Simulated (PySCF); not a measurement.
**C5H6Cl2O: a tour of settings**

Which settings matter for C5H6Cl2O (`CC(=O)/C=C(\Cl)CCl`), and how do bad ones show?

Programs: PySCF 2.14.0, with density-fitted response routines of our own. Each step states its level of theory. These are calculated values for one molecule, in the gas phase or a continuum, unless marked as measured. Atoms count from 0, in the outputs and in this text.

## Step 1: The starting structure

14 atoms, charge 0, multiplicity 1; geometry from: GFN2-xTB.

Bonds of the start (Å): C0–C1 1.51, C1–O2 1.21, C1–C3 1.48, C3–C4 1.34, C4–Cl5 1.71, C4–C6 1.49, C6–Cl7 1.80, C0–H8 1.09, C0–H9 1.09, C0–H10 1.09, C3–H11 1.08, C6–H12 1.09, C6–H13 1.09.

## Step 2: J couplings: B3LYP/pcSseg-1

What the job is given:

```
{"job": {"kind": "j", "xc": "B3LYP", "basis": "pcSseg-1"}, "charge": 0, "multiplicity": 1}
C     -2.494571     0.115144     0.011609
C     -1.309820    -0.284600     0.856474
O     -1.422332    -0.888514     1.896815
C     -0.016773     0.139114     0.284908
C      1.193661    -0.156409     0.779578
Cl     1.409955    -1.107307     2.183438
C      2.462258     0.268778     0.115697
Cl     2.993069    -1.038529    -0.996168
H     -2.396271    -0.313884    -0.983360
H     -3.414923    -0.234236     0.471230
H     -2.525427     1.198563    -0.085759
H     -0.064943     0.729065    -0.618854
H      2.319503     1.160159    -0.493435
H      3.265935     0.412183     0.835686
```

Level: B3LYP/pcSseg-1 indirect spin-spin coupling, non-relativistic, gas phase.

The run is started by

```sh
> OMP_NUM_THREADS=1 python probes_run.py task.json out
```

The driver reads the jobs from task.json and runs them one after another.

The program printed:

```text
coarse grid: 13488 points
cycle   1  E = -1189.4778736357  dE =  1.149e+00  |g| = 9.000e-01  |ddm| = 3.530e+00
cycle   2  E = -1187.2565165475  dE =  2.221e+00  |g| = 2.715e+00  |ddm| = 3.741e+00
cycle   3  E = -1189.5869443928  dE = -2.330e+00  |g| = 4.739e-01  |ddm| = 3.588e+00
cycle   4  E = -1189.6449762547  dE = -5.803e-02  |g| = 1.229e-01  |ddm| = 5.845e-01
cycle   5  E = -1189.6479904373  dE = -3.014e-03  |g| = 5.846e-02  |ddm| = 1.607e-01
cycle   6  E = -1189.6486341709  dE = -6.437e-04  |g| = 2.338e-02  |ddm| = 7.892e-02
cycle   7  E = -1189.6487426418  dE = -1.085e-04  |g| = 9.344e-03  |ddm| = 2.800e-02
cycle   8  E = -1189.6487608438  dE = -1.820e-05  |g| = 3.189e-03  |ddm| = 1.107e-02
cycle   9  E = -1189.6487632803  dE = -2.436e-06  |g| = 9.703e-04  |ddm| = 4.802e-03
final grid: 122976 points
cycle  10  E = -1189.7107613237  dE = -2.812e-05  |g| = 6.628e-03  |ddm| = 2.445e-02
cycle  11  E = -1189.7107420779  dE =  1.925e-05  |g| = 1.134e-02  |ddm| = 1.589e-02
cycle  12  E = -1189.7107710673  dE = -2.899e-05  |g| = 2.261e-03  |ddm| = 1.239e-02
cycle  13  E = -1189.7107720244  dE = -9.570e-07  |g| = 3.422e-04  |ddm| = 2.351e-03
cycle  14  E = -1189.7107720501  dE = -2.575e-08  |g| = 1.133e-04  |ddm| = 6.057e-04
cycle  15  E = -1189.7107720529  dE = -2.739e-09  |g| = 3.562e-05  |ddm| = 1.332e-04
cycle  16  E = -1189.7107720531  dE = -2.797e-10  |g| = 1.346e-05  |ddm| = 4.088e-05
converged SCF energy = -1189.7107720531

Indirect spin-spin couplings (Hz)
  i      j    bonds     total        FC       PSO       DSO        SD
  0 C    1 C    1     56.128    57.714    -1.846     0.261         -
  0 C    2 O    2     -1.299    -3.600     2.265     0.036         -
  0 C    3 C    2     16.853    16.979    -0.158     0.032         -
  0 C    4 C    3      2.603     2.221     0.424    -0.043         -
  0 C    6 C    4      0.701     0.698     0.035    -0.032         -
  0 C    8 H    1    140.290   138.122     1.478     0.691         -
  0 C    9 H    1    146.094   144.268     1.155     0.672         -
  0 C   10 H    1    139.755   137.562     1.504     0.690         -
  0 C   11 H    3      0.516     0.440    -0.112     0.188         -
  1 C    2 O    1      9.901    -9.884    19.886    -0.102         -
  1 C    3 C    1     69.043    71.291    -2.578     0.331         -
  1 C    4 C    2     -2.978    -3.563     0.531     0.054         -
  1 C    6 C    3      3.884     3.871     0.043    -0.030         -
  1 C    8 H    2     -4.576    -4.524    -0.121     0.069         -
  1 C    9 H    2     -5.017    -4.649    -0.359    -0.009         -
  1 C   10 H    2     -4.652    -4.615    -0.103     0.066         -
  1 C   11 H    2      2.230     2.750    -0.554     0.034         -
  1 C   12 H    4     -0.207    -0.233     0.122    -0.096         -
  1 C   13 H    4      0.463     0.528     0.171    -0.237         -
  2 O    3 C    2     -1.377    -0.515    -0.880     0.019         -
  2 O    4 C    3     -3.541    -2.301    -1.229    -0.010         -
  2 O    6 C    4      0.357     0.221     0.107     0.029         -
  2 O    8 H    3     -2.930    -3.458     0.282     0.247         -
  2 O    9 H    3     -0.683    -1.440     0.753     0.004         -
  2 O   10 H    3     -2.967    -3.475     0.265     0.243         -
  2 O   11 H    3     -1.335    -1.882     0.241     0.306         -
  2 O   12 H    5     -0.167    -0.177    -0.121     0.131         -
  2 O   13 H    5     -0.185    -0.310    -0.005     0.131         -
  3 C    4 C    1    106.050   114.948    -9.215     0.317         -
  3 C    6 C    2      2.795     2.843    -0.078     0.029         -
  3 C    8 H    3      0.254     0.221    -0.118     0.151         -
  3 C    9 H    3      5.839     5.875     0.335    -0.371         -
  3 C   10 H    3      0.396     0.364    -0.103     0.135         -
  3 C   11 H    1    160.053   158.544     0.402     1.107         -
  3 C   12 H    3      2.591     2.655    -0.261     0.197         -
  3 C   13 H    3      4.776     4.796     0.330    -0.350         -
  4 C    6 C    1     64.716    66.107    -1.718     0.327         -
  4 C    8 H    4      0.201     0.106     0.199    -0.104         -
  4 C    9 H    4      1.840     1.802     0.304    -0.266         -
  4 C   11 H    2      3.202     4.777    -1.494    -0.081         -
  4 C   12 H    2      1.599     1.717    -0.238     0.120         -
  4 C   13 H    2     -6.202    -6.215    -0.125     0.138         -
  6 C    8 H    5     -0.211    -0.214     0.072    -0.070         -
  6 C   11 H    3      4.308     4.250    -0.164     0.222         -
  6 C   12 H    1    165.750   164.505     0.210     1.035         -
  6 C   13 H    1    169.984   168.786     0.143     1.055         -
  8 H    9 H    2    -11.890   -11.788     2.563    -2.665         -
  8 H   10 H    2    -16.002   -15.999     2.520    -2.523         -
  8 H   11 H    4      0.265    -0.016    -0.925     1.206         -
  9 H   10 H    2    -12.070   -11.970     2.557    -2.657         -
  9 H   11 H    4      0.863     0.999     1.364    -1.500         -
  9 H   13 H    6     -0.176    -0.004     0.777    -0.948         -
 10 H   11 H    4      0.368     0.081    -0.991     1.278         -
 10 H   13 H    6     -0.155    -0.059     0.552    -0.648         -
 11 H   12 H    4      0.178    -0.343    -1.566     2.087         -
 12 H   13 H    2     -9.705   -10.047     2.310    -1.968         -
```

Wall time 41 s (1 thread of Intel Xeon Platinum 8259CL at 2.50GHz, shared host); peak memory 0.89 GiB.

The basis is not made for couplings: without tight functions at the nuclei these values are rough.

Couplings of 1 Hz or more over one to four bonds, nine at most for each number, with means over like pairs (isotopes 13C, 1H, 17O):

```
   pair  bonds  J (Hz)  Fermi contact (Hz)  dihedral (°)
 C6–H12      1   167.9               166.6             –
 C3–H11      1   160.1               158.5             –
  C0–H8      1   142.0               140.0             –
  C3–C4      1   106.0               114.9             –
  C1–C3      1    69.0                71.3             –
  C4–C6      1    64.7                66.1             –
  C0–C1      1    56.1                57.7             –
  C1–O2      1     9.9                -9.9             –
  C0–C3      2    16.9                17.0             –
  H8–H9      2   -13.3               -13.3             –
H12–H13      2    -9.7               -10.0             –
  C1–H8      2    -4.7                -4.6             –
 C4–H11      2     3.2                 4.8             –
  C1–C4      2    -3.0                -3.6             –
  C3–C6      2     2.8                 2.8             –
 C4–H12      2    -2.3                -2.2             –
 C1–H11      2     2.2                 2.8             –
 C6–H11      3     4.3                 4.2            -1
  C1–C6      3     3.9                 3.9           178
 C3–H12      3     3.7                 3.7             –
  O2–C4      3    -3.5                -2.3             5
  C0–C4      3     2.6                 2.2          -175
  O2–H8      3    -2.2                -2.8             –
  C3–H8      3     2.2                 2.2             –
 O2–H11      3    -1.3                -1.9          -176
```

Means hide unlike values in this fixed geometry: C4–H12 from -6.2 to 1.6 Hz; C3–H8 from 0.3 to 5.8 Hz. They hold only if the pairs exchange fast.

The spin-dipole term was not solved, so all couplings lack that part.

The response was solved for the nuclei of C, H alone, so couplings that need other nuclei can be missing.

Quadrupole couplings from the field gradients of the same density:

```
atom  isotope  eQq/h (MHz)     η
 Cl7     35Cl        -81.3  0.03
 Cl5     35Cl        -76.7  0.30
  O2      17O         12.5  0.47
```

## Step 3: TDDFT and polarisability: B97-D/def2-SVPD

Settings changed since step 2:

```diff
@@ -1,2 +1,2 @@
-{"job": {"kind": "j", "xc": "B3LYP", "basis": "pcSseg-1"}, "charge": 0, "multiplicity": 1}
+{"job": {"kind": "uv", "xc": "B97-D", "basis": "def2-SVPD", "nstates": 25, "ntriplets": 5, "tda": false, "scf": {"max_cycle": 2}}, "charge": 0, "multiplicity": 1}
 C     -2.494571     0.115144     0.011609
```

Level: TDDFT B97-D/def2-SVPD, vertical, gas phase, core orbitals frozen in the response.

The program printed:

```text
final grid: 122976 points
cycle   1  E = -1188.9577786500  dE =  9.295e-01  |g| = 9.030e-01  |ddm| = 7.608e+00
cycle   2  E = -1186.1248842612  dE =  2.833e+00  |g| = 2.910e+00  |ddm| = 6.141e+00
SCF not converged, last energy = -1186.1248842612
```

Run time: 13 s. Hardware: 1 thread of Intel Xeon Platinum 8259CL at 2.50GHz, shared host; peak memory 0.65 GiB.

**What went wrong.** The cap of 2 cycles ended the SCF at a gradient of 2.9e+00. The remedy is to raise the cap. Numbers printed on the way are no properties of the molecule.

(Part 1 of 2 ends here.)
